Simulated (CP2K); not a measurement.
# CH5BN2 (SMILES NC1BN1): PBE/DZVP-MOLOPT-SR-GTH (core potential)

Aim: the vertical singlet–triplet gap of CH5BN2 at PBE/DZVP-MOLOPT-SR-GTH (core potential), from 2 runs. 

The calculation is run with CP2K 2026.2.

1 further run of the same task is left out (set aside as unsound or not needed).

### Step 1. The system as given

The species is CH5BN2 (9 atoms), meant as a singlet with charge 0. SMILES: `NC1BN1`. The coordinates come from a PBE0-D4/def2-TZVP relaxation. This is one conformer, not always the lowest.

Bond lengths: N1–C2 1.431 Å, C2–B3 1.561 Å, C2–N4 1.467 Å, B3–N4 1.341 Å, N1–H5 1.010 Å, N1–H6 1.010 Å, C2–H7 1.092 Å, B3–H8 1.184 Å, N4–H9 1.004 Å. Some angles: N1–C2–B3 121.1°, N1–C2–N4 117.3°, B3–C2–N4 52.5°, C2–B3–N4 60.2°, C2–N4–B3 67.4°, N1–C2–H7 115.1°, B3–C2–H7 121.0°, N4–C2–H7 113.6°, C2–N1–H5 112.4°, C2–N1–H6 112.7°.

### Step 2. A single-point energy at PBE/DZVP-MOLOPT-SR-GTH (core potential)

File gas.inp:

```
&GLOBAL
  PROJECT_NAME gas
  RUN_TYPE ENERGY
  PRINT_LEVEL MEDIUM
&END GLOBAL

&FORCE_EVAL
  METHOD QUICKSTEP
  &DFT
    BASIS_SET_FILE_NAME BASIS_MOLOPT
    POTENTIAL_FILE_NAME GTH_POTENTIALS
    CHARGE 0
    MULTIPLICITY 1
    &QS
      METHOD GPW
      EPS_DEFAULT 1.0E-10
    &END QS
    &MGRID
      CUTOFF 400
      REL_CUTOFF 50
      NGRIDS 4
    &END MGRID
    &POISSON
      PERIODIC NONE
      POISSON_SOLVER MULTIPOLE
    &END POISSON
    &SCF
      SCF_GUESS ATOMIC
      EPS_SCF 1.0E-06
      MAX_SCF 80
      ADDED_MOS 5
      &DIAGONALIZATION
        ALGORITHM STANDARD
      &END DIAGONALIZATION
      &MIXING
        METHOD PULAY_MIXING
        ALPHA 0.3
        NBUFFER 8
      &END MIXING
    &END SCF
    &XC
      &XC_FUNCTIONAL PBE
      &END XC_FUNCTIONAL
    &END XC
    &PRINT
      &MOMENTS
        PERIODIC F
        REFERENCE COM
        MAX_MOMENT 1
      &END MOMENTS
      &MO ON
        ENERGIES T
        OCCUPATION_NUMBERS T
        NDIGITS 6
        &EACH
          QS_SCF 0
        &END EACH
        ADD_LAST NUMERIC
      &END MO
      &HIRSHFELD OFF
      &END HIRSHFELD
    &END PRINT
  &END DFT
  &SUBSYS
    &CELL
      ABC [angstrom] 9.8 10.9 10.5
      PERIODIC NONE
    &END CELL
    &COORD
      N      5.019000     6.742600     4.283750
      C      4.511900     5.471000     4.702050
      B      5.467300     4.354100     5.227550
      N      4.745600     5.078300     6.095850
      H      5.660100     6.665600     3.507350
      H      4.286200     7.390800     4.031950
      H      3.509700     5.231000     4.341650
      H      6.290300     3.509200     5.119050
      H      4.483300     5.445000     6.992650
    &END COORD
    &KIND N
      BASIS_SET DZVP-MOLOPT-SR-GTH-q5
      POTENTIAL GTH-PBE-q5
    &END KIND
    &KIND C
      BASIS_SET DZVP-MOLOPT-SR-GTH-q4
      POTENTIAL GTH-PBE-q4
    &END KIND
    &KIND B
      BASIS_SET DZVP-MOLOPT-SR-GTH-q3
      POTENTIAL GTH-PBE-q3
    &END KIND
    &KIND H
      BASIS_SET DZVP-MOLOPT-SR-GTH-q1
      POTENTIAL GTH-PBE-q1
    &END KIND
  &END SUBSYS
&END FORCE_EVAL
```

Started as:

```bash
$ OMP_NUM_THREADS=1 cp2k.psmp gas.inp > gas.out
```

Output:

```text
CP2K| version string:                                       CP2K version 2026.2
[...]
 GLOBAL| Method name                                                        CP2K
[...]
 GLOBAL| Run type                                                         ENERGY
[...]
 DFT| Spin restricted Kohn-Sham (RKS) calculation                            RKS
 DFT| Multiplicity                                                             1
[...]
 DFT| Charge                                                                   0
[...]
 FUNCTIONAL| PBE:
 QS| Method:                                                                 GPW
[...]
 QS| Density cutoff [a.u.]:                                                200.0
[...]
 QS| Relative density cutoff [a.u.]:                                        25.0
[...]
                             - Atoms:                                          9
[...]
                             - Spherical basis functions:                     77
[...]
 Number of electrons:                                                         22
[...]
     1 NoMix/Diag. 0.30E+00    1.2     1.02915541       -30.7069422884 -3.07E+01
[...]
    18 Pulay/Diag. 0.30E+00    1.4     0.00000086       -31.3294645720  8.95E-07
  *** SCF run converged in    18 steps ***
[...]
  Overlap energy of the core charge distribution:               0.00000596144550
  Self energy of the core charge distribution:                -76.14805438429799
  Core Hamiltonian energy:                                     23.58226339545926
  Hartree energy:                                              30.95273374159989
  Exchange-correlation energy:                                 -9.71641328623078
  Total energy:                                               -31.32946457202413
[...]
                     Mulliken Population Analysis
 #  Atom  Element  Kind  Atomic population                           Net charge
       1     N        1          5.197185                             -0.197185
       2     C        2          4.136147                             -0.136147
       3     B        3          3.177532                             -0.177532
       4     N        1          4.932159                              0.067841
       5     H        4          0.895265                              0.104735
       6     H        4          0.897425                              0.102575
       7     H        4          0.930039                              0.069961
       8     H        4          0.937999                              0.062001
       9     H        4          0.896250                              0.103750
 # Total charge                             22.000000                  0.000000
[...]
  Dipole moment [Debye]
    X= -0.9461351E+00 Y=  0.5116221E+00 Z= -0.1324404E+00  Total=      1.0837293
 ENERGY| Total FORCE_EVAL ( QS ) energy [hartree]            -31.329464572024129
[...]
```

It took 27 s on 1 thread of Arm Neoverse V1, shared host; peak memory 1.4 GiB.

### Step 3. The triplet at the same level

File molecule.xyz:

```xyz
9

N      0.142900     1.194400    -0.640600
C     -0.364200    -0.077200    -0.222300
B      0.591200    -1.194100     0.303200
N     -0.130500    -0.469900     1.171500
H      0.784000     1.117400    -1.417000
H     -0.589900     1.842600    -0.892400
H     -1.366400    -0.317200    -0.582700
H      1.414200    -2.039000     0.194700
H     -0.392800    -0.103200     2.068300
```

File job.inp:

```
&GLOBAL
  PROJECT_NAME job
  RUN_TYPE ENERGY
  PRINT_LEVEL MEDIUM
&END GLOBAL

&FORCE_EVAL
  METHOD QUICKSTEP
  &DFT
    BASIS_SET_FILE_NAME BASIS_MOLOPT
    POTENTIAL_FILE_NAME GTH_POTENTIALS
    CHARGE 0
    MULTIPLICITY 3
    UKS T
    # Quickstep
    &QS
      METHOD GPW
      EPS_DEFAULT 1.0E-10
    &END QS
    &MGRID
      CUTOFF 400
      REL_CUTOFF 50
      NGRIDS 4
    &END MGRID
    # isolated system
    &POISSON
      PERIODIC NONE
      POISSON_SOLVER MULTIPOLE
    &END POISSON
    &SCF
      SCF_GUESS ATOMIC
      EPS_SCF 1.0E-06
      MAX_SCF 40
      &OT ON
        MINIMIZER DIIS
        PRECONDITIONER FULL_ALL
      &END OT
      &OUTER_SCF
        EPS_SCF 1.0E-06
        MAX_SCF 8
      &END OUTER_SCF
    &END SCF
    &XC
      &XC_FUNCTIONAL PBE
      &END XC_FUNCTIONAL
    &END XC
    &PRINT
      &MOMENTS
        PERIODIC F
        REFERENCE COM
        MAX_MOMENT 1
      &END MOMENTS
      &MO_CUBES
        NLUMO 3
        NHOMO -1
        WRITE_CUBE F
      &END MO_CUBES
      &HIRSHFELD OFF
      &END HIRSHFELD
    &END PRINT
  &END DFT
  # structure
  &SUBSYS
    # box in angstrom
    &CELL
      ABC [angstrom] 9.8 10.9 10.5
      PERIODIC NONE
    &END CELL
    &TOPOLOGY
      COORD_FILE_NAME molecule.xyz
      COORD_FILE_FORMAT XYZ
      &CENTER_COORDINATES
      &END CENTER_COORDINATES
    &END TOPOLOGY
    &KIND N
      BASIS_SET DZVP-MOLOPT-SR-GTH-q5
      POTENTIAL GTH-PBE-q5
    &END KIND
    &KIND C
      BASIS_SET DZVP-MOLOPT-SR-GTH-q4
      POTENTIAL GTH-PBE-q4
    &END KIND
    &KIND B
      BASIS_SET DZVP-MOLOPT-SR-GTH-q3
      POTENTIAL GTH-PBE-q3
    &END KIND
    &KIND H
      BASIS_SET DZVP-MOLOPT-SR-GTH-q1
      POTENTIAL GTH-PBE-q1
    &END KIND
  &END SUBSYS
&END FORCE_EVAL
```

Started as:

```bash
$ OMP_NUM_THREADS=1 cp2k.psmp job.inp > job.out
```

Output:

```text
CP2K| version string:                                       CP2K version 2026.2
[...]
 GLOBAL| Method name                                                        CP2K
[...]
 GLOBAL| Run type                                                         ENERGY
[...]
 DFT| Spin unrestricted (spin-polarized) Kohn-Sham calculation               UKS
 DFT| Multiplicity                                                             3
[...]
 DFT| Charge                                                                   0
[...]
 FUNCTIONAL| PBE:
 QS| Method:                                                                 GPW
[...]
 QS| Density cutoff [a.u.]:                                                200.0
[...]
 QS| Relative density cutoff [a.u.]:                                        25.0
[...]
                             - Atoms:                                          9
[...]
                             - Spherical basis functions:                     77
[...]
 Number of electrons:                                                         12
[...]
     1 OT DIIS     0.15E+00    2.0     0.09508333       -28.3956228378 -2.84E+01
[...]
    12 OT DIIS     0.15E+00    2.1     0.00000096       -31.1424336278 -3.17E-09
  *** SCF run converged in    12 steps ***
[...]
  Overlap energy of the core charge distribution:               0.00000596144550
  Self energy of the core charge distribution:                -76.14805438429799
  Core Hamiltonian energy:                                     23.67405063082041
  Hartree energy:                                              31.01524782960774
  Exchange-correlation energy:                                 -9.68368366541417
  Total energy:                                               -31.14243362783852
[...]
                     Mulliken Population Analysis
 #  Atom  Element  Kind  Atomic population (alpha,beta) Net charge  Spin moment
       1     N        1         2.626620     2.445560    -0.072180     0.181060
       2     C        2         2.184288     1.917472    -0.101760     0.266817
       3     B        3         2.229930     1.224313    -0.454243     1.005617
       4     N        1         2.655932     2.214398     0.129671     0.441534
       5     H        4         0.449112     0.421432     0.129456     0.027680
       6     H        4         0.449227     0.441501     0.109272     0.007726
       7     H        4         0.470076     0.452012     0.077913     0.018064
       8     H        4         0.480200     0.450137     0.069662     0.030063
       9     H        4         0.454615     0.433176     0.112210     0.021439
 # Total charge and spin       12.000000    10.000000     0.000000     2.000000
[...]
  Dipole moment [Debye]
    X= -0.2194530E+01 Y=  0.3211508E+01 Z= -0.5769105E+00  Total=      3.9322474
[...]
 HOMO - LUMO gap [eV] :    0.392762
 ENERGY| Total FORCE_EVAL ( QS ) energy [hartree]            -31.142433627838518
[...]
```

Run time: 1.9 min. Hardware: 1 thread of Arm Neoverse V1, shared host; peak memory 1.1 GiB.

### Step 4. Results

At PBE/DZVP-MOLOPT-SR-GTH (core potential):

| quantity | value |
| --- | --- |
| singlet: total energy | -31.32946 Eh |
| singlet: dipole moment | 1.08 D |
| singlet: HOMO energy | -5.41 eV |
| singlet: LUMO energy | -0.59 eV |
| singlet: HOMO–LUMO gap | 4.82 eV |
| triplet: total energy | -31.14243 Eh |
| triplet: dipole moment | 3.93 D |
| triplet: HOMO energy (highest over α and β) | -1.03 eV |
| triplet: ⟨S²⟩ | 2.006 |
| vertical energy of the triplet above the singlet | 5.089 eV |

In words: At this shape the triplet lies 5.09 eV (491 kJ/mol) above the singlet.
